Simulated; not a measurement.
# AuF: levels of theory

The task, for AuF: compare levels of theory; the runs are relaxing the atoms, batch in weak fields and harmonic vibrations.

Program: an electronic-structure code. Level of theory: Hartree-Fock, Gaussian basis def2-TZVPP, and further levels as typed in the inputs. These are calculated values, not measurements.

### 1 The structure to begin with

Bond lengths: Au1–F2 1.920 Å.

As a file:

```xyz
2

Au    0.0000    0.0000   -0.9600
F     0.0000    0.0000    0.9600
```

### 2 Relaxing the atoms: AuF

input.yaml

```yaml
relax:
  f_tol: 0.001
  max_steps: 200
crystal:
  periodic: [false, false, false]
  atoms:
    - { symbol: Au, position_ang: [0.0, 0.0, -0.96] }
    - { symbol: F, position_ang: [0.0, 0.0, 0.96] }
basis:
  gaussian: { orbitals: def2-TZVPP }
hamiltonian:
  xc: hf
```

Started as:

```
dft run input.yaml --threads 4 --pin off --max-ram 8192MiB --backend cpu --events-out ev --progress --plain --runs-dir out
```

The program printed (excerpt; [...] marks lines left out):

```text
Warning: RAYON_NUM_THREADS=4 ignored (pool sized by the plan → 4); use --threads N
[...]
Functional definition: HF
[...]
721 factors; their error is unknown
[...]
mean field -6373.94353587 eV, -234.2381045292 hartree, gradient 1.7e-5 eV, S^2 0.000000; 0 other end points of the search recorded, 0 dependent functions left out
[...]
reference -6373.94353587 eV, -234.2381045292 hartree; 14, 14 occupied and 73, 73 virtual orbitals, 721 factors
relax step   1: F+E_penalty+E_count = -6373.94353587 eV  Δ(F+E_penalty+E_count) = +0.000e0 eV  max|allowed force component| = 1.095e0 eV/Å  Δτ_max = 0.0000 Å  (38 SCF iters, accepted)
[...]
relax step   3: F+E_penalty+E_count = -6373.97176617 eV  Δ(F+E_penalty+E_count) = -1.977e-3 eV  max|allowed force component| = 1.406e-2 eV/Å  Δτ_max = 0.0070 Å  (37 SCF iters, accepted)
[...]
relax step   4: F+E_penalty+E_count = -6373.97177174 eV  Δ(F+E_penalty+E_count) = -5.569e-6 eV  max|allowed force component| = 1.212e-4 eV/Å  Δτ_max = 0.0004 Å  (38 SCF iters, accepted)
721 factors; their error is unknown
mean field -6373.97177174 eV, -234.2391421781 hartree, gradient 2.2e-5 eV, S^2 0.000000; 1 other end points of the search recorded, 0 dependent functions left out
[...]
reference -6373.97177174 eV, -234.2391421781 hartree; 14, 14 occupied and 73, 73 virtual orbitals, 721 factors
Total energy: -6373.97177174 eV, -234.2391421781 hartree
Atom 0 at     0.000000     0.000000    -0.986979 Å, force    -0.000000    -0.000000    -0.000121 eV/Å
Atom 1 at    -0.000000    -0.000000     0.986979 Å, force     0.000000     0.000000     0.000121 eV/Å
Dipole moment:    -0.000000    -0.000000    -1.227889 e Å
```

Run time: 1.9 s. Hardware: 4 threads of Intel Xeon Platinum 8488C (Sapphire Rapids), shared host; peak memory 0.14 GiB.

The steps of the relaxation:

| step | E - E(step 1) (eV) | largest force component (eV/Å) |
| --- | --- | --- |
| 1 | 0.0000 | 1.0949 |
| 2 | -0.0263 | 0.2715 |
| 3 | -0.0282 | 0.0141 |
| 4 | -0.0282 | 0.0001 |

Step 1 is the start.

Before: Bond lengths: Au1–F2 1.920 Å.

After: Bond lengths: Au1–F2 1.974 Å.

### 3 Batch in weak fields

It takes final geometries of earlier steps.

input.yaml

```yaml
hamiltonian:
  xc: hf
batch:
  members: [f0p.yaml, f0m.yaml, f1p.yaml, f1m.yaml, f2p.yaml, f2m.yaml]
output:
  forces: true
scf:
  lower_state_search: "off"
# f0m.yaml, one of 6 members:
crystal:
  periodic: [false, false, false]
  atoms:
    - { symbol: Au, position_ang: [0.0, 0.0, -0.98697944] }
    - { symbol: F, position_ang: [0.0, 0.0, 0.98697944] }
basis:
  gaussian:
    orbitals: def2-TZVPP
    point_charges:
      - { charge: 2.500062, position_ang: [60.0, 0.0, 0.0] }
      - { charge: -2.500062, position_ang: [-60.0, 0.0, 0.0] }
```

The program printed (excerpt; [...] marks lines left out):

```text
Warning: RAYON_NUM_THREADS=4 ignored (pool sized by the plan → 4); use --threads N
[...]
[... 1 set-up line as earlier in the session ...]
[...]
Member 0: Total energy: -6373.97181099 eV, -234.2391436205 hartree
Member 0: Atom 0 at     0.000000     0.000000    -0.986979 Å, force     0.012428    -0.000000    -0.000100 eV/Å
Member 0: Atom 1 at     0.000000     0.000000     0.986979 Å, force    -0.012433     0.000000     0.000100 eV/Å
Member 0: Dipole moment:     0.003927     0.000000    -1.227886 e Å
Member 0: Checks for a lower state left out: stability, starts, cluster_reference, orbital_swaps, neighbouring_geometries, increment
Member 3: Total energy: -6373.97181099 eV, -234.2391436205 hartree
Member 3: Atom 0 at     0.000000     0.000000    -0.986979 Å, force    -0.000000    -0.012428    -0.000100 eV/Å
Member 3: Atom 1 at     0.000000     0.000000     0.986979 Å, force     0.000000     0.012433     0.000100 eV/Å
[...]
Member 2: Checks for a lower state left out: stability, starts, cluster_reference, orbital_swaps, neighbouring_geometries, increment
Member 4: Total energy: -6373.94724617 eV, -234.2382408802 hartree
Member 4: Atom 0 at     0.000000     0.000000    -0.986979 Å, force    -0.000000    -0.000000     0.023064 eV/Å
Member 4: Atom 1 at     0.000000     0.000000     0.986979 Å, force     0.000000     0.000000    -0.023056 eV/Å
Member 4: Dipole moment:    -0.000000    -0.000000    -1.223306 e Å
Member 4: Checks for a lower state left out: stability, starts, cluster_reference, orbital_swaps, neighbouring_geometries, increment
Member 5: Total energy: -6373.99638882 eV, -234.2400468393 hartree
Member 5: Atom 0 at     0.000000     0.000000    -0.986979 Å, force     0.000000     0.000000    -0.023352 eV/Å
Member 5: Atom 1 at     0.000000     0.000000     0.986979 Å, force    -0.000000    -0.000000     0.023343 eV/Å
Member 5: Dipole moment:     0.000000    -0.000000    -1.232455 e Å
Member 5: Checks for a lower state left out: stability, starts, cluster_reference, orbital_swaps, neighbouring_geometries, increment
```

Run time: 1.8 s. Hardware: 4 threads of Intel Xeon Platinum 8488C (Sapphire Rapids), shared host; peak memory 0.32 GiB.

### 4 Harmonic vibrations

It takes the final geometry of step 3.

input.yaml

```yaml
crystal:
  periodic: [false, false, false]
  atoms:
    - { symbol: Au, position_ang: [0.0, 0.0, -0.98697944] }
    - { symbol: F, position_ang: [0.0, 0.0, 0.98697944] }
basis:
  gaussian: { orbitals: def2-TZVPP }
hamiltonian:
  xc: hf
phonons: {}
```

Started as:

```
dft run input.yaml --threads 4 --pin off --max-ram 8192MiB --backend cpu --events-out ev --progress --plain --runs-dir out
```

The program printed (excerpt; [...] marks lines left out):

```text
Warning: RAYON_NUM_THREADS=4 ignored (pool sized by the plan → 4); use --threads N
[...]
[... 1 set-up line as earlier in the session ...]
[...]
721 factors; their error is unknown
[...]
mean field -6373.97177174 eV, -234.2391421781 hartree, gradient 1.7e-5 eV, S^2 0.000000; 0 other end points of the search recorded, 0 dependent functions left out
[...]
reference -6373.97177174 eV, -234.2391421781 hartree; 14, 14 occupied and 73, 73 virtual orbitals, 721 factors
[...]
721 factors; their error is unknown
[...]
mean field -6373.97177174 eV, -234.2391421781 hartree, gradient 1.0e-6 eV, S^2 0.000000; 0 other end points of the search recorded, 0 dependent functions left out
[...]
reference -6373.97177174 eV, -234.2391421781 hartree; 14, 14 occupied and 73, 73 virtual orbitals, 721 factors
[...]
721 factors; their error is unknown
[...]
reference -6373.97177174 eV, -234.2391421781 hartree; 14, 14 occupied and 73, 73 virtual orbitals, 721 factors
[...]
721 factors; their error is unknown
[...]
mean field -6373.97171696 eV, -234.2391401650 hartree, gradient 1.0e-6 eV, S^2 0.000000; 0 other end points of the search recorded, 0 dependent functions left out
[...]
reference -6373.97171696 eV, -234.2391401650 hartree; 14, 14 occupied and 73, 73 virtual orbitals, 721 factors
[...]
721 factors; their error is unknown
mean field -6373.97171589 eV, -234.2391401259 hartree, gradient 1.1e-6 eV, S^2 0.000000; 0 other end points of the search recorded, 0 dependent functions left out
[...]
reference -6373.97171589 eV, -234.2391401259 hartree; 14, 14 occupied and 73, 73 virtual orbitals, 721 factors
Total energy: -6373.97177174 eV, -234.2391421781 hartree
Atom 0 at     0.000000     0.000000    -0.986979 Å, force     0.000000    -0.000000    -0.000121 eV/Å
Atom 1 at     0.000000     0.000000     0.986979 Å, force    -0.000000     0.000000     0.000121 eV/Å
Dipole moment:     0.000000     0.000000    -1.227889 e Å
Vibrations: 527.04 cm⁻¹, zero-point energy 0.032672 eV
```

Wall time 4.5 s (4 threads of Intel Xeon Platinum 8488C (Sapphire Rapids), shared host); peak memory 0.14 GiB.

Harmonic frequencies from the force constants, with rigid motions projected out (i: imaginary):

| mode | cm⁻¹ | IR (km/mol) |
| --- | --- | --- |
| 1 | 527 | 75.7 |

### 5 Relaxing the atoms: LDA, Gaussian basis def2-TZVPP

input.yaml

```yaml
relax:
  f_tol: 0.001
  max_steps: 200
crystal:
  periodic: [false, false, false]
  atoms:
    - { symbol: Au, position_ang: [0.0, 0.0, -0.96] }
    - { symbol: F, position_ang: [0.0, 0.0, 0.96] }
basis:
  gaussian: { orbitals: def2-TZVPP }
hamiltonian:
  xc: lda
```

Started as:

```
dft run input.yaml --threads 4 --pin off --max-ram 8192MiB --backend cpu --events-out ev --progress --plain --runs-dir out
```

The program printed (excerpt; [...] marks lines left out):

```text
Warning: RAYON_NUM_THREADS=4 ignored (pool sized by the plan → 4); use --threads N
[...]
Functional definition: SPW92
[...]
529 factors; their error is unknown
[...]
mean field -6387.86938002 eV, -234.7498698624 hartree, gradient 5.6e-5 eV, S^2 0.000000; 0 other end points of the search recorded, 0 dependent functions left out
[...]
reference -6387.86941426 eV, -234.7498711207 hartree; 14, 14 occupied and 73, 73 virtual orbitals, 529 factors
relax step   1: F+E_penalty+E_count = -6387.86938002 eV  Δ(F+E_penalty+E_count) = +0.000e0 eV  max|allowed force component| = 4.657e-1 eV/Å  Δτ_max = 0.0000 Å  (27 SCF iters, accepted)
[...]
relax step   3: F+E_penalty+E_count = -6387.87486523 eV  Δ(F+E_penalty+E_count) = -4.336e-4 eV  max|allowed force component| = 4.779e-3 eV/Å  Δτ_max = 0.0033 Å  (29 SCF iters, accepted)
[...]
relax step   4: F+E_penalty+E_count = -6387.87486576 eV  Δ(F+E_penalty+E_count) = -5.291e-7 eV  max|allowed force component| = 2.719e-5 eV/Å  Δτ_max = 0.0001 Å  (20 SCF iters, accepted)
529 factors; their error is unknown
mean field -6387.87486576 eV, -234.7500714596 hartree, gradient 1.8e-5 eV, S^2 0.000000; 1 other end points of the search recorded, 0 dependent functions left out
[...]
reference -6387.87489989 eV, -234.7500727140 hartree; 14, 14 occupied and 73, 73 virtual orbitals, 529 factors
Total energy: -6387.87489989 eV, -234.7500727140 hartree
Atom 0 at    -0.000000    -0.000000    -0.948477 Å, force    -0.000000    -0.000000     0.000027 eV/Å
Atom 1 at     0.000000     0.000000     0.948477 Å, force     0.000000     0.000000    -0.000027 eV/Å
Dipole moment:    -0.000000    -0.000000    -0.730001 e Å
```

Wall time 2.3 s (4 threads of Intel Xeon Platinum 8488C (Sapphire Rapids), shared host); peak memory 0.13 GiB.

Relaxation path:

```
step  energy from step 1 (eV)  largest force component (eV/Å)
   1                   0.0000                          0.4657
   2                  -0.0051                          0.1352
   3                  -0.0055                          0.0048
   4                  -0.0055                          0.0000
```

Step 1 is the start.

Before: Bond lengths: Au1–F2 1.920 Å.

After: Bond lengths: Au1–F2 1.897 Å.

### 6 Batch in weak fields

It takes final geometries of earlier steps.

input.yaml

```yaml
hamiltonian:
  xc: lda
batch:
  members: [f0p.yaml, f0m.yaml, f1p.yaml, f1m.yaml, f2p.yaml, f2m.yaml]
output:
  forces: true
scf:
  lower_state_search: "off"
# f0m.yaml, one of 6 members:
crystal:
  periodic: [false, false, false]
  atoms:
    - { symbol: Au, position_ang: [0.0, 0.0, -0.94847666] }
    - { symbol: F, position_ang: [0.0, 0.0, 0.94847666] }
basis:
  gaussian:
    orbitals: def2-TZVPP
    point_charges:
      - { charge: 2.500062, position_ang: [60.0, 0.0, 0.0] }
      - { charge: -2.500062, position_ang: [-60.0, 0.0, 0.0] }
```

The program printed (excerpt; [...] marks lines left out):

```text
Warning: RAYON_NUM_THREADS=4 ignored (pool sized by the plan → 4); use --threads N
[...]
[... 1 set-up line as earlier in the session ...]
[...]
Member 1: Total energy: -6387.87495219 eV, -234.7500746359 hartree
Member 1: Atom 0 at     0.000000     0.000000    -0.948477 Å, force    -0.007682    -0.000000     0.000042 eV/Å
Member 1: Atom 1 at     0.000000     0.000000     0.948477 Å, force     0.007689     0.000000    -0.000042 eV/Å
Member 1: Dipole moment:    -0.005232     0.000000    -0.729997 e Å
Member 1: Checks for a lower state left out: stability, starts, cluster_reference, orbital_swaps, neighbouring_geometries, increment
Member 0: Total energy: -6387.87495219 eV, -234.7500746359 hartree
Member 0: Atom 0 at     0.000000     0.000000    -0.948477 Å, force     0.007682    -0.000000     0.000042 eV/Å
Member 0: Atom 1 at     0.000000     0.000000     0.948477 Å, force    -0.007689     0.000000    -0.000042 eV/Å
[...]
Member 2: Checks for a lower state left out: stability, starts, cluster_reference, orbital_swaps, neighbouring_geometries, increment
Member 4: Total energy: -6387.86035123 eV, -234.7495380605 hartree
Member 4: Atom 0 at     0.000000     0.000000    -0.948477 Å, force    -0.000000     0.000000     0.015832 eV/Å
Member 4: Atom 1 at     0.000000     0.000000     0.948477 Å, force     0.000000    -0.000000    -0.015817 eV/Å
Member 4: Dipole moment:     0.000000    -0.000000    -0.723441 e Å
Member 4: Checks for a lower state left out: stability, starts, cluster_reference, orbital_swaps, neighbouring_geometries, increment
Member 5: Total energy: -6387.88957959 eV, -234.7506121828 hartree
Member 5: Atom 0 at     0.000000     0.000000    -0.948477 Å, force    -0.000000     0.000000    -0.015843 eV/Å
Member 5: Atom 1 at     0.000000     0.000000     0.948477 Å, force     0.000000    -0.000000     0.015828 eV/Å
Member 5: Dipole moment:     0.000000    -0.000000    -0.736539 e Å
Member 5: Checks for a lower state left out: stability, starts, cluster_reference, orbital_swaps, neighbouring_geometries, increment
```

Run time: 1.9 s. Hardware: 4 threads of Intel Xeon Platinum 8488C (Sapphire Rapids), shared host; peak memory 0.26 GiB.

### 7 Harmonic vibrations

It takes the final geometry of step 6.

input.yaml

```yaml
crystal:
  periodic: [false, false, false]
  atoms:
    - { symbol: Au, position_ang: [0.0, 0.0, -0.94847666] }
    - { symbol: F, position_ang: [0.0, 0.0, 0.94847666] }
basis:
  gaussian: { orbitals: def2-TZVPP }
hamiltonian:
  xc: lda
phonons: {}
```

Started as:

```
dft run input.yaml --threads 4 --pin off --max-ram 8192MiB --backend cpu --events-out ev --progress --plain --runs-dir out
```

The program printed (excerpt; [...] marks lines left out):

```text
Warning: RAYON_NUM_THREADS=4 ignored (pool sized by the plan → 4); use --threads N
[...]
[... 1 set-up line as earlier in the session ...]
[...]
529 factors; their error is unknown
[...]
mean field -6387.87486576 eV, -234.7500714596 hartree, gradient 6.4e-5 eV, S^2 0.000000; 0 other end points of the search recorded, 0 dependent functions left out
[...]
reference -6387.87489989 eV, -234.7500727140 hartree; 14, 14 occupied and 73, 73 virtual orbitals, 529 factors
[...]
529 factors; their error is unknown
mean field -6387.87486576 eV, -234.7500714596 hartree, gradient 1.9e-6 eV, S^2 0.000000; 0 other end points of the search recorded, 0 dependent functions left out
[...]
reference -6387.87489989 eV, -234.7500727140 hartree; 14, 14 occupied and 73, 73 virtual orbitals, 529 factors
[...]
529 factors; their error is unknown
[...]
reference -6387.87489989 eV, -234.7500727140 hartree; 14, 14 occupied and 73, 73 virtual orbitals, 529 factors
[...]
529 factors; their error is unknown
mean field -6387.87479859 eV, -234.7500689912 hartree, gradient 1.9e-6 eV, S^2 0.000000; 0 other end points of the search recorded, 0 dependent functions left out
[...]
reference -6387.87483274 eV, -234.7500702460 hartree; 14, 14 occupied and 73, 73 virtual orbitals, 529 factors
[...]
529 factors; their error is unknown
mean field -6387.87479809 eV, -234.7500689726 hartree, gradient 1.9e-6 eV, S^2 0.000000; 0 other end points of the search recorded, 0 dependent functions left out
[...]
reference -6387.87483221 eV, -234.7500702266 hartree; 14, 14 occupied and 73, 73 virtual orbitals, 529 factors
Total energy: -6387.87489989 eV, -234.7500727140 hartree
Atom 0 at     0.000000     0.000000    -0.948477 Å, force    -0.000000     0.000000     0.000026 eV/Å
Atom 1 at     0.000000     0.000000     0.948477 Å, force     0.000000    -0.000000    -0.000026 eV/Å
Dipole moment:    -0.000000    -0.000000    -0.730000 e Å
Vibrations: 581.89 cm⁻¹, zero-point energy 0.036073 eV
```

Run time: 4.2 s. Hardware: 4 threads of Intel Xeon Platinum 8488C (Sapphire Rapids), shared host; peak memory 0.14 GiB.

Harmonic frequencies from the force constants, with rigid motions projected out (i: imaginary):

| mode | cm⁻¹ | IR (km/mol) |
| --- | --- | --- |
| 1 | 582 | 35.2 |

### 8 Relaxing the atoms: PBE, Gaussian basis def2-TZVPP

input.yaml

```yaml
relax:
  f_tol: 0.001
  max_steps: 200
crystal:
  periodic: [false, false, false]
  atoms:
    - { symbol: Au, position_ang: [0.0, 0.0, -0.96] }
    - { symbol: F, position_ang: [0.0, 0.0, 0.96] }
basis:
  gaussian: { orbitals: def2-TZVPP }
hamiltonian:
  xc: pbe
```

Started as:

```
dft run input.yaml --threads 4 --pin off --max-ram 8192MiB --backend cpu --events-out ev --progress --plain --runs-dir out
```

The program printed (excerpt; [...] marks lines left out):

```text
Warning: RAYON_NUM_THREADS=4 ignored (pool sized by the plan → 4); use --threads N
[...]
Functional definition: PBE
[...]
529 factors; their error is unknown
[...]
mean field -6409.20592523 eV, -235.5339734364 hartree, gradient 6.9e-5 eV, S^2 0.000000; 0 other end points of the search recorded, 0 dependent functions left out
[...]
reference -6409.20596098 eV, -235.5339747503 hartree; 14, 14 occupied and 73, 73 virtual orbitals, 529 factors
relax step   1: F+E_penalty+E_count = -6409.20592523 eV  Δ(F+E_penalty+E_count) = +0.000e0 eV  max|allowed force component| = 4.599e-1 eV/Å  Δτ_max = 0.0000 Å  (27 SCF iters, accepted)
[...]
relax step   4: F+E_penalty+E_count = -6409.21140157 eV  Δ(F+E_penalty+E_count) = +2.194e-8 eV  max|allowed force component| = 4.945e-3 eV/Å  Δτ_max = 0.0003 Å  (19 SCF iters, rejected (line search))
[...]
relax step   5: F+E_penalty+E_count = -6409.21140227 eV  Δ(F+E_penalty+E_count) = -6.722e-7 eV  max|allowed force component| = 1.264e-5 eV/Å  Δτ_max = 0.0001 Å  (20 SCF iters, accepted)
529 factors; their error is unknown
mean field -6409.21140227 eV, -235.5341747137 hartree, gradient 2.0e-5 eV, S^2 0.000000; 1 other end points of the search recorded, 0 dependent functions left out
[...]
reference -6409.21143812 eV, -235.5341760312 hartree; 14, 14 occupied and 73, 73 virtual orbitals, 529 factors
Total energy: -6409.21143812 eV, -235.5341760312 hartree
Atom 0 at    -0.000000     0.000000    -0.972186 Å, force    -0.000000     0.000000    -0.000013 eV/Å
Atom 1 at     0.000000    -0.000000     0.972186 Å, force     0.000000    -0.000000     0.000013 eV/Å
Dipole moment:    -0.000000    -0.000000    -0.769000 e Å
```

It took 3 s on 4 threads of Intel Xeon Platinum 8488C (Sapphire Rapids), shared host; peak memory 0.14 GiB.

Relaxation path:

| step | E - E(step 1) (eV) | largest force component (eV/Å) |
| --- | --- | --- |
| 1 | 0.0000 | 0.4599 |
| 2 | -0.0049 | 0.1426 |
| 3 | -0.0055 | 0.0049 |
| 4 | -0.0055 | 0.0049 |
| 5 | -0.0055 | 0.0000 |

Step 1 is the start. Step 4 was tried and not accepted.

Before: Bond lengths: Au1–F2 1.920 Å.

After: Bond lengths: Au1–F2 1.944 Å.

### 9 Batch in weak fields

It takes final geometries of earlier steps.

input.yaml

```yaml
hamiltonian:
  xc: pbe
batch:
  members: [f0p.yaml, f0m.yaml, f1p.yaml, f1m.yaml, f2p.yaml, f2m.yaml]
output:
  forces: true
scf:
  lower_state_search: "off"
# f0m.yaml, one of 6 members:
crystal:
  periodic: [false, false, false]
  atoms:
    - { symbol: Au, position_ang: [0.0, 0.0, -0.97218553] }
    - { symbol: F, position_ang: [0.0, 0.0, 0.97218553] }
basis:
  gaussian:
    orbitals: def2-TZVPP
    point_charges:
      - { charge: 2.500062, position_ang: [60.0, 0.0, 0.0] }
      - { charge: -2.500062, position_ang: [-60.0, 0.0, 0.0] }
```

The program printed (excerpt; [...] marks lines left out):

```text
Warning: RAYON_NUM_THREADS=4 ignored (pool sized by the plan → 4); use --threads N
[...]
[... 1 set-up line as earlier in the session ...]
[...]
Member 0: Total energy: -6409.21149080 eV, -235.5341779674 hartree
Member 0: Atom 0 at     0.000000     0.000000    -0.972186 Å, force     0.007896    -0.000000     0.000002 eV/Å
Member 0: Atom 1 at     0.000000     0.000000     0.972186 Å, force    -0.007902     0.000000    -0.000002 eV/Å
Member 0: Dipole moment:     0.005271     0.000000    -0.768995 e Å
Member 0: Checks for a lower state left out: stability, starts, cluster_reference, orbital_swaps, neighbouring_geometries, increment
Member 2: Total energy: -6409.21149080 eV, -235.5341779674 hartree
Member 2: Atom 0 at     0.000000     0.000000    -0.972186 Å, force    -0.000000     0.007896     0.000002 eV/Å
Member 2: Atom 1 at     0.000000     0.000000     0.972186 Å, force     0.000000    -0.007902    -0.000002 eV/Å
[...]
Member 1: Checks for a lower state left out: stability, starts, cluster_reference, orbital_swaps, neighbouring_geometries, increment
Member 4: Total energy: -6409.19611209 eV, -235.5336128102 hartree
Member 4: Atom 0 at     0.000000     0.000000    -0.972186 Å, force     0.000000    -0.000000     0.015158 eV/Å
Member 4: Atom 1 at     0.000000     0.000000     0.972186 Å, force    -0.000000     0.000000    -0.015144 eV/Å
Member 4: Dipole moment:    -0.000000     0.000000    -0.762186 e Å
Member 4: Checks for a lower state left out: stability, starts, cluster_reference, orbital_swaps, neighbouring_geometries, increment
Member 5: Total energy: -6409.22690022 eV, -235.5347442532 hartree
Member 5: Atom 0 at     0.000000     0.000000    -0.972186 Å, force     0.000000    -0.000000    -0.015261 eV/Å
Member 5: Atom 1 at     0.000000     0.000000     0.972186 Å, force    -0.000000     0.000000     0.015248 eV/Å
Member 5: Dipole moment:    -0.000000     0.000000    -0.775789 e Å
Member 5: Checks for a lower state left out: stability, starts, cluster_reference, orbital_swaps, neighbouring_geometries, increment
```

Wall time 2.9 s (4 threads of Intel Xeon Platinum 8488C (Sapphire Rapids), shared host); peak memory 0.26 GiB.

(Continued in part 2 of 2.)
